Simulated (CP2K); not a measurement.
# C2H10AlBS (SMILES [BH3-][S+](C)[CH2][AlH2]): PM3

Aim: the energy difference between two shapes of C2H10AlBS at PM3, from 2 runs. 

The calculation is run with CP2K 2026.2.

4 further runs of the same task are left out: 1 that didn't finish, 3 set aside as unsound or not needed.

## Step 1: The molecule

The species is C2H10AlBS (15 atoms), meant as a singlet with charge 0. SMILES: `[BH3-][S+](C)[CH2][AlH2]`. Geometry: a GFN2-xTB relaxation, a rough one for these elements and not checked as a minimum. This is one conformer, not always the lowest.

Bond lengths: B1–S2 1.932 Å, S2–C3 1.828 Å, S2–C4 1.831 Å, C4–Al5 2.048 Å, B1–H6 1.193 Å, B1–H7 1.177 Å, B1–H8 1.247 Å, C3–H9 1.085 Å, C3–H10 1.085 Å, C3–H11 1.086 Å, C4–H12 1.098 Å, C4–H13 1.095 Å, Al5–H14 1.551 Å, Al5–H15 1.547 Å. Some angles: B1–S2–C3 101.5°, B1–S2–C4 96.6°, C3–S2–C4 101.8°, S2–C4–Al5 102.1°, S2–B1–H6 106.6°, S2–B1–H7 109.7°, S2–B1–H8 102.7°, S2–C3–H9 107.3°, S2–C3–H10 109.7°, S2–C3–H11 108.9°.

## Step 2: The energy at PM3

mol.inp reads:

```
&GLOBAL
   PROJECT mol
   RUN_TYPE ENERGY
   PRINT_LEVEL MEDIUM
&END GLOBAL

&FORCE_EVAL
   METHOD QUICKSTEP
   &DFT
      CHARGE 0
      MULTIPLICITY 1
      &QS
         METHOD PM3
         EPS_DEFAULT 1.0E-10
         &SE
            &COULOMB
               CUTOFF [angstrom] 50
               RC_RANGE [angstrom] 0
            &END COULOMB
            &EXCHANGE
               CUTOFF [angstrom] 50
               RC_RANGE [angstrom] 0
            &END EXCHANGE
         &END SE
      &END QS
      &POISSON
         PERIODIC NONE
         POISSON_SOLVER ANALYTIC
      &END POISSON
      &SCF
         SCF_GUESS ATOMIC
         EPS_SCF 1.0E-06
         MAX_SCF 100
         ADDED_MOS 2
         &DIAGONALIZATION
            ALGORITHM STANDARD
         &END DIAGONALIZATION
         &MIXING
            METHOD DIRECT_P_MIXING
            ALPHA 0.4
         &END MIXING
      &END SCF
      &PRINT
         &MOMENTS
            PERIODIC F
            REFERENCE COM
            MAX_MOMENT 1
         &END MOMENTS
         &MO ON
            ENERGIES T
            OCCUPATION_NUMBERS T
            NDIGITS 6
            &EACH
               QS_SCF 0
            &END EACH
            ADD_LAST NUMERIC
         &END MO
         &HIRSHFELD OFF
         &END HIRSHFELD
      &END PRINT
   &END DFT
   &SUBSYS
      &CELL
         ABC [angstrom] 12.3 12.8 12.2
         PERIODIC NONE
      &END CELL
      &COORD
         B     -1.142760    -0.889100    -0.435030
         S      0.774150    -0.663980    -0.529120
         C      1.303800    -1.387000     1.063670
         C      0.793610     1.128410    -0.153240
         Al    -1.021790     1.740200    -0.877970
         H     -1.486160    -0.451910     0.620880
         H     -1.421820    -2.011630    -0.654410
         H     -1.554170    -0.118390    -1.325490
         H      1.260460    -2.466200     0.958180
         H      0.632950    -1.063270     1.852740
         H      2.324110    -1.076980     1.268110
         H      0.851590     1.211350     0.939900
         H      1.743720     1.510350    -0.542100
         H     -1.043380     2.229350    -2.349910
         H     -2.014310     2.308780     0.163790
      &END COORD
      &TOPOLOGY
         &CENTER_COORDINATES
         &END CENTER_COORDINATES
      &END TOPOLOGY
   &END SUBSYS
&END FORCE_EVAL
```

The run is started by

```
OMP_NUM_THREADS=1 cp2k.psmp -i mol.inp -o mol.out
```

The program printed:

```text
CP2K| version string:                                       CP2K version 2026.2
[...]
 GLOBAL| Method name                                                        CP2K
[...]
 GLOBAL| Run type                                                         ENERGY
[...]
                             - Atoms:                                         15
[...]
                             - Spherical basis functions:                     30
[...]
 Number of electrons:                                                         30
[...]
     1 P_Mix/Diag. 0.40E+00    0.0     0.86572312       -18.0327530481 -1.80E+01
[...]
    21 DIIS/Diag.  0.14E-06    0.0     0.00000058       -25.0994605427 -1.28E-12
  *** SCF run converged in    21 steps ***
  Core-core repulsion energy [eV]:                           2022.20237678767080
  Core Hamiltonian energy [eV]:                              -986.09426710879450
  Two-electron integral energy [eV]:                        -3438.19833019596126
  Electronic energy [eV]:                                   -2705.19343220677501
  Total energy [eV]:                                         -682.99105541910421
  Atomic reference energy [eV]:                               685.24682281870525
  Heat of formation [kcal/mol]:                                52.01923613761041
[...]
 SE_DIPOLE| Moment [Debye]         -2.95549127       1.56633141      -1.92721859
 SE_DIPOLE| Derivative [a.u.]       0.00000000       0.00000000       0.00000000
 ENERGY| Total FORCE_EVAL ( QS ) energy [hartree]            -25.099460542670812
[...]
```

Run time: 0.26 s. Hardware: 1 thread of Arm Neoverse V1, shared host.

## Step 3: The distorted shape

calc.inp reads:

```
&global
  project calc
  run_type ENERGY
  print_level MEDIUM
&end
&force_eval
  method QS
  &dft
    charge 0
    multiplicity 1
    &qs
      method PM3
      eps_default 1.0E-10
      &se
        &coulomb
          cutoff [angstrom] 50
          rc_range [angstrom] 0
        &end
        &exchange
          cutoff [angstrom] 50
          rc_range [angstrom] 0
        &end
      &end
    &end
    # cluster boundary conditions
    &poisson
      periodic NONE
      poisson_solver ANALYTIC
    &end
    # SCF settings
    &scf
      scf_guess ATOMIC
      eps_scf 1.0E-06
      max_scf 100
      added_mos 2
      &diagonalization
        algorithm STANDARD
      &end
      &mixing
        method DIRECT_P_MIXING
        alpha 0.4
      &end
    &end
    &print
      &moments
        periodic F
        reference COM
        max_moment 1
      &end
      &mo ON
        energies T
        occupation_numbers T
        ndigits 6
        &each
          qs_scf 0
        &end
        add_last NUMERIC
      &end
      &hirshfeld OFF
      &end
    &end
  &end
  # atoms, cell and kinds
  &subsys
    # vacuum box
    &cell
      abc [angstrom] 12.5 12.8 12.2
      periodic NONE
    &end
    &coord
      B     -1.112138    -0.882150    -0.553761
      S      0.786533    -0.685033    -0.538300
      C      1.279640    -1.439104     1.012057
      C      0.861645     1.186639    -0.102297
      Al    -1.070934     1.728043    -0.901457
      H     -1.462143    -0.376639     0.561912
      H     -1.399856    -2.027135    -0.670142
      H     -1.536388    -0.077579    -1.301016
      H      1.258275    -2.543814     0.934501
      H      0.657215    -1.062310     1.882204
      H      2.363932    -1.154798     1.156160
      H      0.767774     1.170477     0.823627
      H      1.731648     1.502833    -0.519924
      H     -1.056775     2.287956    -2.277288
      H     -2.092520     2.300297     0.224588
    &end
    &topology
      &center_coordinates
      &end
    &end
  &end
&end
```

The run is started by

```
OMP_NUM_THREADS=1 cp2k.psmp -i calc.inp -o calc.out
```

The program printed:

```text
CP2K| version string:                                       CP2K version 2026.2
[...]
 GLOBAL| Method name                                                        CP2K
[...]
 GLOBAL| Run type                                                         ENERGY
[...]
                             - Atoms:                                         15
[...]
                             - Spherical basis functions:                     30
[...]
 Number of electrons:                                                         30
[...]
     1 P_Mix/Diag. 0.40E+00    0.0     0.85048371       -17.9881771698 -1.80E+01
[...]
    20 DIIS/Diag.  0.16E-06    0.0     0.00000069       -25.0594863915 -1.37E-11
  *** SCF run converged in    20 steps ***
  Core-core repulsion energy [eV]:                           2017.90735263714032
  Core Hamiltonian energy [eV]:                              -985.59943586192207
  Two-electron integral energy [eV]:                        -3428.42244044386462
  Electronic energy [eV]:                                   -2699.81065608385461
  Total energy [eV]:                                         -681.90330344671418
  Atomic reference energy [eV]:                               685.24682281870525
  Heat of formation [kcal/mol]:                                77.10339451356808
[...]
 SE_DIPOLE| Moment [Debye]         -2.90339393       1.62125767      -2.06908768
 SE_DIPOLE| Derivative [a.u.]       0.00000000       0.00000000       0.00000000
 ENERGY| Total FORCE_EVAL ( QS ) energy [hartree]            -25.059486391480114
[...]
```

Wall time 0.26 s (1 thread of Arm Neoverse V1, shared host).

## Step 4: Results

At PM3:

| quantity | value |
| --- | --- |
| first shape: total energy | -25.09946 Eh |
| first shape: dipole moment | 3.86 D |
| first shape: HOMO energy | -10.31 eV |
| first shape: LUMO energy | -1.85 eV |
| first shape: HOMO–LUMO gap | 8.46 eV |
| first shape: heat of formation | 52.0 kcal/mol |
| distorted shape: total energy | -25.05949 Eh |
| distorted shape: dipole moment | 3.92 D |
| distorted shape: HOMO energy | -10.22 eV |
| distorted shape: LUMO energy | -1.90 eV |
| distorted shape: HOMO–LUMO gap | 8.32 eV |
| distorted shape: heat of formation | 77.1 kcal/mol |
| energy change with the atoms displaced | 1.088 eV |

In words: With the atoms displaced the energy rises by 1.09 eV (25 kcal/mol). The first shape isn't relaxed at this level, so the change isn't measured from a minimum.
